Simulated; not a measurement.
**A free layer of GdP**

Method: DFT PBE+U+D3(BJ), scalar-relativistic, plane waves, PAW.

## 1. The starting structure

It takes space group P4/mmm (No. 123, tetragonal). Conventional cell: a = 3.885 Å, b = 3.885 Å, c = 28.000 Å, α = 90.00°, β = 90.00°, γ = 90.00°. Gd (site symmetry 4/mmm) is surrounded by 4 P at 2.75 Å. Around P (site symmetry 4/mmm) lie 4 Gd at 2.75 Å.

Structure file:

```
Gd P
1.0
     3.88515    0.00000    0.00000
     0.00000    3.88515    0.00000
     0.00000    0.00000   28.00000
Gd P
1 1
Direct
  0.00000 0.00000 0.50000
  0.50000 0.50000 0.50000
```

The sheet was relaxed beforehand at this level: -10089.6039 eV a cell, work function 3.11 eV.

## 2. Electric field, +0.10 V/Å

Along c the cell is not periodic, so the sheet has no images above or below.

Input file input.yaml:

```yaml
crystal:
  lattice:
    - [3.8851473003, 0.0, 0.0]
    - [0.0, 3.8851473003, 0.0]
    - [0.0, 0.0, 28.0]
  atoms:
    - { symbol: Gd, position: [0.0, 0.0, 0.4999994063], spin: 7.69 }
    - { symbol: P, position: [0.5, 0.5, 0.5000005937], spin: -0.12 }
  periodic: [true, true, false]
basis:
  ecutwfc: 420
kpoints:
  mp_grid: { grid: [10, 10, 1] }
  band_path:
    path:
      - [0, 0, 0]
      - [0.5, 0, 0]
      - [0.5, 0.5, 0]
      - [0, 0.5, 0]
      - [0, 0, 0]
      - [0.5, 0.5, 0]
    npoints: 8
hamiltonian:
  xc: pbe
  dispersion: d3bj
  hubbard: { sites: [{ species: Gd, l: f, u_eff: 6.0 }] }
scf:
  occupations: { method: gaussian, width: 0.1 }
  lower_state_search: "off"
output:
  forces: true
  stress: true
  eigenvalues: true
  hubbard: { sites: [{ species: Gd, l: f }] }
  populations: true
  write_density: true
  write_potential: true
  elf: true
  volumetric_format: npy
magnetization:
  spin_polarized: true
efield:
  axis: 3
  amplitude: 0.1
```

The run is started by

```bash
> dft run input.yaml --threads 4 --pin off --max-ram 10240MiB --backend cpu --events-out ev --progress --plain --runs-dir out
```

Q: Estimate wall time and peak memory on 4 threads of AMD EPYC 9R45 (Zen 5), shared host.

About 8.5 s, with a peak of 1.1 GiB.
